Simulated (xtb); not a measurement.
# CH4BFOSi (SMILES FC1([SiH3])BO1): levels of theory compared

We compute a comparison of 3 runs (GFN-FF, GFN0-xTB, GFN1-xTB) of CH4BFOSi. 

The calculation is run with xtb 6.7.1.

5 further runs of the same task are left out: 5 set aside as unsound or not needed.

## 1. The molecule

CH4BFOSi: 9 atoms, total charge 0, spin state singlet. As SMILES, `FC1([SiH3])BO1`. The shape was relaxed beforehand at GFN2-xTB.

Bond lengths: F1–C2 1.389 Å, C2–Si3 1.898 Å, C2–B4 1.516 Å, C2–O5 1.454 Å, B4–O5 1.318 Å, Si3–H6 1.464 Å, Si3–H7 1.461 Å, Si3–H8 1.462 Å, B4–H9 1.149 Å. Some angles: F1–C2–Si3 112.1°, F1–C2–B4 115.5°, F1–C2–O5 109.6°, Si3–C2–B4 132.3°, Si3–C2–O5 113.2°, B4–C2–O5 52.6°, C2–B4–O5 61.2°, C2–O5–B4 66.1°, C2–Si3–H6 105.6°, C2–Si3–H7 109.0°.

## 2. Energy and gradient at GFN-FF (run 1)

Input file .CHRG:

```
0
```

Input file .UHF:

```
0
```

Input file coord:

```
$coord
     -2.118330073374     -1.371096458901     -2.531102950776  f
     -1.009421775908     -0.049491927204     -0.553052916811  c
      2.248178824575     -1.314450028589      0.256602131011  si
     -2.642317112662      1.976825491436      0.644370152332  b
     -1.015948889943      2.637706180918     -1.122391493365  o
      3.148240259926      0.238704534884      2.361197674911  h
      3.880992903106     -1.069741833807     -1.956475030800  h
      1.887173104631     -3.955793932297      0.980792425120  h
     -4.211137505709      2.819656571102      1.887745691647  h
$end
```

The run is started by

```bash
$ xtb coord --grad --gfnff --parallel 1 > coord.out 2> xtb.err
```

The log of the run:

```text
* xtb version 6.7.1
[...]
         ::                     SUMMARY                     ::
         :::::::::::::::::::::::::::::::::::::::::::::::::::::
         :: total energy              -1.092329069462 Eh    ::
         :: gradient norm              0.060772423583 Eh/a0 ::
         ::.................................................::
         :: bond energy               -1.112780546719 Eh    ::
         :: angle energy               0.045347937542 Eh    ::
         :: torsion energy             0.002577816532 Eh    ::
         :: repulsion energy           0.038600513921 Eh    ::
         :: electrostat energy        -0.062518443603 Eh    ::
         :: dispersion energy         -0.003497722106 Eh    ::
         :: HB energy                  0.000000000000 Eh    ::
         :: XB energy                  0.000000000000 Eh    ::
         :: bonded atm energy         -0.000058625029 Eh    ::
         :: external energy            0.000000000000 Eh    ::
         :: add. restraining           0.000000000000 Eh    ::
         :: total charge               0.000000000000 e     ::
[...]
molecular dipole:
                 x           y           z       tot (Debye)
 q only:        0.732      -0.424       1.238       3.810
           -------------------------------------------------
          | TOTAL ENERGY               -1.092329069462 Eh   |
          | GRADIENT NORM               0.060772423583 Eh/α |
           -------------------------------------------------
########################################################################
[WARNING] Runtime exception occurred
-1- gfnff_setup: Could not read topology file.
########################################################################
[...]
```

Standard error:

```text
normal termination of xtb
```

It took 0.017 s on 1 thread of AMD EPYC 9R45 (Zen 5), shared host.

## 3. Energy and gradient at GFN0-xTB (run 2)

Input file xcontrol:

```
$chrg 0
$spin 0
$end
```

Input file input.xyz:

```xyz
9
start
F     -1.12097    -0.72555    -1.33940
C     -0.53416    -0.02619    -0.29266
Si     1.18969    -0.69558     0.13579
B     -1.39825     1.04609     0.34099
O     -0.53762     1.39581    -0.59394
H      1.66598     0.12632     1.24949
H      2.05373    -0.56608    -1.03532
H      0.99865    -2.09332     0.51901
H     -2.22844     1.49210     0.99895
```

The run is started by

```bash
$ xtb input.xyz --gfn 0 --grad -I xcontrol > run.log 2> xtb.err
```

The log of the run:

```text
* xtb version 6.7.1
[...]
          :  # basis functions                  34          :
[...]
          :  # electrons                        28          :
[...]
 Zeroth order Hamiltonian       ...        0 min,  0.000 sec ( 17.287%)
[...]
         ::                     SUMMARY                     ::
         :::::::::::::::::::::::::::::::::::::::::::::::::::::
         :: total energy             -14.595200218709 Eh    ::
         :: gradient norm              0.038288289934 Eh/a0 ::
         :: HOMO-LUMO gap              4.276188527202 eV    ::
         ::.................................................::
         :: H0 energy                -14.595244749855 Eh    ::
         :: repulsion energy           0.117228352666 Eh    ::
         :: electrostat energy        -0.071059806082 Eh    ::
         :: -> Gsolv                   0.000000000000 Eh    ::
         ::    -> Gsasa                0.000000000000 Eh    ::
         ::    -> Gshift               0.000000000000 Eh    ::
         :: dispersion energy         -0.002025192490 Eh    ::
         :: short-range corr.         -0.044098822948 Eh    ::
         :: add. restraining           0.000000000000 Eh    ::
         :: total charge              -0.000000000000 e     ::
         :::::::::::::::::::::::::::::::::::::::::::::::::::::
[...]
        14        2.0000           -0.3927875             -10.6883 (HOMO)
        15                         -0.2356405              -6.4121 (LUMO)
[...]
     #   Z          covCN         q      C6AA      α(0)
     1   9 F        0.789    -0.231    11.605     3.924
     2   6 C        3.406     0.184    22.358     7.303
     3  14 Si       3.640     0.458   139.192    21.837
     4   5 B        2.639    -0.015    37.433    10.041
     5   8 O        1.635    -0.288    18.659     5.842
     6   1 H        0.918    -0.074     4.746     3.407
     7   1 H        0.919    -0.060     4.359     3.265
     8   1 H        0.919    -0.076     4.801     3.427
     9   1 H        0.945     0.103     1.759     2.073
[...]
          | TOTAL ENERGY              -14.595200218709 Eh   |
          | GRADIENT NORM               0.038288289934 Eh/α |
          | HOMO-LUMO GAP               4.276188527202 eV   |
           -------------------------------------------------
[...]
```

Standard error:

```text
normal termination of xtb
```

It took 0.025 s on 1 thread of AMD EPYC 9R45 (Zen 5), shared host.

## 4. Energy and forces at GFN1-xTB (run 3)

Input file mol.coord:

```
$coord
     -2.118330073374     -1.371096458901     -2.531102950776  f
     -1.009421775908     -0.049491927204     -0.553052916811  c
      2.248178824575     -1.314450028589      0.256602131011  si
     -2.642317112662      1.976825491436      0.644370152332  b
     -1.015948889943      2.637706180918     -1.122391493365  o
      3.148240259926      0.238704534884      2.361197674911  h
      3.880992903106     -1.069741833807     -1.956475030800  h
      1.887173104631     -3.955793932297      0.980792425120  h
     -4.211137505709      2.819656571102      1.887745691647  h
$end
```

The run is started by

```bash
$ xtb mol.coord --gfn 1 --json --chrg 0 --grad > xtb.out 2> xtb.err
```

The log of the run:

```text
* xtb version 6.7.1
[...]
          :  # basis functions                  34          :
[...]
          :  # electrons                        28          :
[...]
          :  Hamiltonian                  GFN1-xTB          :
[...]
          :  net charge                          0          :
          :  unpaired electrons                  0          :
[...]
   *** convergence criteria satisfied after 11 iterations ***
[...]
         ::                     SUMMARY                     ::
         :::::::::::::::::::::::::::::::::::::::::::::::::::::
         :: total energy             -17.347706545912 Eh    ::
         :: gradient norm              0.040459112504 Eh/a0 ::
         :: HOMO-LUMO gap              4.688614892719 eV    ::
         ::.................................................::
         :: SCC energy               -17.460229432482 Eh    ::
         :: -> electrostatic           0.056481329078 Eh    ::
         :: repulsion energy           0.115014755925 Eh    ::
         :: dispersion energy         -0.002491869355 Eh    ::
         :: halogen bond corr.         0.000000000000 Eh    ::
         :: add. restraining           0.000000000000 Eh    ::
         :: total charge               0.000000000000 e     ::
         :::::::::::::::::::::::::::::::::::::::::::::::::::::
[...]
        14        2.0000           -0.4272798             -11.6269 (HOMO)
        15                         -0.2549764              -6.9383 (LUMO)
[...]
     #   Z sym  total        # sym  WBO       # sym  WBO       # sym  WBO
 ---------------------------------------------------------------------------
     1   9 f    1.021 --     2 c    0.868
     2   6 c    3.613 --     3 si   0.982     4 b    0.870     1 f    0.868
                             5 o    0.824
     3  14 si   4.000 --     2 c    0.982     6 h    0.930     8 h    0.930
                             7 h    0.930
     4   5 b    3.191 --     5 o    1.281     9 h    0.959     2 c    0.870
     5   8 o    2.250 --     4 b    1.281     2 c    0.824
     6   1 h    0.989 --     3 si   0.930
     7   1 h    0.992 --     3 si   0.930
     8   1 h    0.990 --     3 si   0.930
     9   1 h    1.000 --     4 b    0.959
 ---------------------------------------------------------------------------
[...]
          | TOTAL ENERGY              -17.347706545912 Eh   |
          | GRADIENT NORM               0.040459112504 Eh/α |
          | HOMO-LUMO GAP               4.688614892719 eV   |
           -------------------------------------------------
[...]
```

Standard error:

```text
normal termination of xtb
```

It took 0.025 s on 1 thread of AMD EPYC 9R45 (Zen 5), shared host.

## 5. Overview of the runs

```csv
run,level,energy (Eh),dipole moment (D),dispersion energy (kJ/mol),largest force (eV/Å),wall time
1,GFN-FF,-1.092329,3.81,-9.18,2.292,0.017 s
2,GFN0-xTB,-14.595200,3.06,-5.32,1.428,0.025 s
3,GFN1-xTB,-17.347707,2.51,-6.54,1.475,0.025 s
```

## 6. Outcome

| quantity | value |
| --- | --- |
| run 3: total energy | -17.34771 Eh |
| run 3: dipole moment | 2.51 D |
| run 3: HOMO energy | -11.63 eV |
| run 3: LUMO energy | -6.94 eV |
| run 3: HOMO–LUMO gap | 4.69 eV |
| run 3: dispersion energy | -6.54 kJ/mol |
| run 3: largest force on an atom | 1.475 eV/Å |

What this shows: The dipole moment (its size) runs from 2.51 D (GFN1-xTB) to 3.81 D (GFN-FF). Force-field and semi-empirical energies have zeros of their own, so their totals don't compare. All runs together took 0.067 s, the longest 0.025 s.
